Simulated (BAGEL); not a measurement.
# UHF/aug-cc-pVDZ (density fitting with qzvpp-jkfit) run of CH4GaO (SMILES C[O][GaH])

Aim: the vertical ionisation energy of CH4GaO at UHF/aug-cc-pVDZ (density fitting with qzvpp-jkfit), from 2 runs. 

Program for the calculation: BAGEL 1.2.2.

5 further runs of the same task are left out: 5 that didn't finish. Runs told in other sessions of the task aren't counted.

**1. The molecule**

The species is CH4GaO (7 atoms), meant as a doublet with charge 0. SMILES: `C[O][GaH]`. The coordinates come from a PBE0-D4/def2-TZVP relaxation. This is one conformer, not always the lowest.

Bond lengths: C1–O2 1.401 Å, O2–Ga3 1.791 Å, C1–H4 1.097 Å, C1–H5 1.096 Å, C1–H6 1.096 Å, Ga3–H7 1.601 Å. Angles: C1–O2–Ga3 128.8°, O2–C1–H4 113.2°, O2–C1–H5 109.9°, O2–C1–H6 109.9°, O2–Ga3–H7 112.5°, H4–C1–H5 107.9°, H4–C1–H6 107.8°, H5–C1–H6 107.9°.

**2. The energy at UHF/aug-cc-pVDZ (density fitting with qzvpp-jkfit)**

Contents of calc.json:

```json
{ "bagel": [

{
  "title": "molecule",
  "basis": "aug-cc-pvdz.json",
  "df_basis": "qzvpp-jkfit",
  "angstrom": "true",
  "geometry": [
    { "atom": "C", "xyz": [      -0.579900,       0.843500,      -0.069000 ] },
    { "atom": "O", "xyz": [       0.330900,      -0.104600,       0.414200 ] },
    { "atom": "Ga", "xyz": [       0.839900,      -1.651900,      -0.329800 ] },
    { "atom": "H", "xyz": [      -1.018700,       0.567700,      -1.036200 ] },
    { "atom": "H", "xyz": [      -0.081800,       1.811900,      -0.190000 ] },
    { "atom": "H", "xyz": [      -1.399300,       0.973100,       0.646800 ] },
    { "atom": "H", "xyz": [       1.908900,      -2.439800,       0.564100 ] }
  ]
},

{
  "title": "uhf",
  "nopen": 1
},

{
  "title": "print",
  "file": "orbitals.molden",
  "orbitals": "true"
}

]}
```

The basis set aug-cc-pVDZ is read from a file made from the Basis Set Exchange's data (not shown).

The run is started by

```bash
$ BAGEL_NUM_THREADS=1 BAGEL calc.json > calc.out
```

What it wrote:

```text
* using 1 threads per process

  ===============================================================
  ===============================================================

  *** Geometry ***

  { "atom" : "C", "xyz" : [     -1.095852,      1.593984,     -0.130391 ] },
  { "atom" : "O", "xyz" : [      0.625310,     -0.197665,      0.782725 ] },
  { "atom" : "Ga", "xyz" : [      1.587181,     -3.121639,     -0.623232 ] },
  { "atom" : "H", "xyz" : [     -1.925064,      1.072798,     -1.958134 ] },
  { "atom" : "H", "xyz" : [     -0.154580,      3.423995,     -0.359048 ] },
  { "atom" : "H", "xyz" : [     -2.644294,      1.838892,      1.222275 ] },
  { "atom" : "H", "xyz" : [      3.607298,     -4.610554,      1.065995 ] },

  Number of auxiliary basis functions:      490

  Since a DF basis is specified, we compute 2- and 3-index integrals:
    o Being stored without compression. Storage requirement is 0.055 GB

  Number of basis functions:      118
  Number of electrons      :       49

    * METHOD: MOLECULE                             0.33

  *** Open-shell HF ***

  === Nuclear Repulsion ===
   168.8002455668

      * DIIS with orbital gradients will be used.

  === UHF iteration (aug-cc-pvdz.json) ===
      0      -2037.91213822          0.03872170           0.22
      1      -2038.01554874          0.04161289           0.24
      2      -2038.11593148          0.02627510           0.27
      3      -2038.26304616          0.00366644           0.23
      4      -2038.26658640          0.00107443           0.22
      5      -2038.26721063          0.00039381           0.22
      6      -2038.26743372          0.00015349           0.22
      7      -2038.26749687          0.00005798           0.23
      8      -2038.26751176          0.00002710           0.22
      9      -2038.26751498          0.00001197           0.23
     10      -2038.26751529          0.00000523           0.22
     11      -2038.26751535          0.00000201           0.22
     12      -2038.26751537          0.00000080           0.22
     13      -2038.26751537          0.00000041           0.23
     14      -2038.26751537          0.00000023           0.21
     15      -2038.26751537          0.00000014           0.22
     16      -2038.26751537          0.00000008           0.22
     17      -2038.26751537          0.00000005           0.23
     18      -2038.26751537          0.00000003           0.22
     19      -2038.26751537          0.00000001           0.23
     20      -2038.26751537          0.00000000           0.22
    * SCF iteration converged.

    * S^2 (UHF) is 0.7605

    * Permanent dipole moment:
           (    0.219092,     0.186302,     0.529491) a.u.

    * METHOD: UHF                                  5.04

    * METHOD: PRINT                                0.04

  ===============================================================
```

Wall time 5.7 s (1 thread of Arm Neoverse V1, shared host); peak memory 0.17 GiB.

**3. The singlet cation, same level**

Contents of input.json:

```json
{ "bagel" : [

{
  "title" : "molecule",
  "basis" : "aug-cc-pvdz.json",
  "df_basis" : "qzvpp-jkfit",
  "angstrom" : true,
  "geometry" : [
    { "atom" : "C", "xyz" : [   -0.579900,    0.843500,   -0.069000 ] },
    { "atom" : "O", "xyz" : [    0.330900,   -0.104600,    0.414200 ] },
    { "atom" : "Ga", "xyz" : [    0.839900,   -1.651900,   -0.329800 ] },
    { "atom" : "H", "xyz" : [   -1.018700,    0.567700,   -1.036200 ] },
    { "atom" : "H", "xyz" : [   -0.081800,    1.811900,   -0.190000 ] },
    { "atom" : "H", "xyz" : [   -1.399300,    0.973100,    0.646800 ] },
    { "atom" : "H", "xyz" : [    1.908900,   -2.439800,    0.564100 ] }
  ]
},
{
  "title" : "hf",
  "charge" : 1
},
{
  "title" : "print",
  "file" : "orbitals.molden",
  "orbitals" : true
}

]}
```

The basis set aug-cc-pVDZ is read from a file made from the Basis Set Exchange's data (not shown).

The run is started by

```bash
$ BAGEL_NUM_THREADS=1 BAGEL input.json > input.out
```

What it wrote:

```text
* using 1 threads per process

  ===============================================================
  ===============================================================

  *** Geometry ***

  { "atom" : "C", "xyz" : [     -1.095852,      1.593984,     -0.130391 ] },
  { "atom" : "O", "xyz" : [      0.625310,     -0.197665,      0.782725 ] },
  { "atom" : "Ga", "xyz" : [      1.587181,     -3.121639,     -0.623232 ] },
  { "atom" : "H", "xyz" : [     -1.925064,      1.072798,     -1.958134 ] },
  { "atom" : "H", "xyz" : [     -0.154580,      3.423995,     -0.359048 ] },
  { "atom" : "H", "xyz" : [     -2.644294,      1.838892,      1.222275 ] },
  { "atom" : "H", "xyz" : [      3.607298,     -4.610554,      1.065995 ] },

  Number of auxiliary basis functions:      490

  Since a DF basis is specified, we compute 2- and 3-index integrals:
    o Being stored without compression. Storage requirement is 0.055 GB

  Number of basis functions:      118
  Number of electrons      :       49

    * METHOD: MOLECULE                             0.32

  *** RHF ***

  === Nuclear Repulsion ===
   168.8002455668

      * DIIS with orbital gradients will be used.

  === RHF iteration (aug-cc-pvdz.json) ===
      0      -2037.65522238          0.01925753           0.10
      1      -2037.63436913          0.02587675           0.10
      2      -2037.96801807          0.00259364           0.10
      3      -2037.97280728          0.00093361           0.10
      4      -2037.97348762          0.00023871           0.10
      5      -2037.97356038          0.00007194           0.10
      6      -2037.97357084          0.00002872           0.10
      7      -2037.97357296          0.00000889           0.10
      8      -2037.97357319          0.00000464           0.10
      9      -2037.97357323          0.00000191           0.10
     10      -2037.97357324          0.00000088           0.10
     11      -2037.97357324          0.00000024           0.10
     12      -2037.97357324          0.00000007           0.10
     13      -2037.97357324          0.00000003           0.10
     14      -2037.97357324          0.00000001           0.10
     15      -2037.97357324          0.00000001           0.10
    * SCF iteration converged.

    * Permanent dipole moment:
           (   -0.013240,     1.254310,     1.230382) a.u.

    * METHOD: HF                                   1.90

    * METHOD: PRINT                                0.04

  ===============================================================
```

Wall time 2.4 s (1 thread of Arm Neoverse V1, shared host); peak memory 0.17 GiB.

**4. Results**

At UHF/aug-cc-pVDZ (density fitting with qzvpp-jkfit):

| quantity | value |
| --- | --- |
| doublet CH4GaO: total energy | -2038.26752 Eh |
| doublet CH4GaO: dipole moment | 1.53 D |
| doublet CH4GaO: ⟨S²⟩ | 0.760 |
| singlet cation: total energy | -2037.97357 Eh |
| singlet cation: HOMO energy | -17.17 eV |
| singlet cation: LUMO energy | -7.32 eV |
| singlet cation: HOMO–LUMO gap | 9.85 eV |
| vertical ionisation energy (to the singlet cation) | 7.999 eV |

**Reading.** Removing an electron at fixed nuclei costs 8.00 eV (772 kJ/mol).
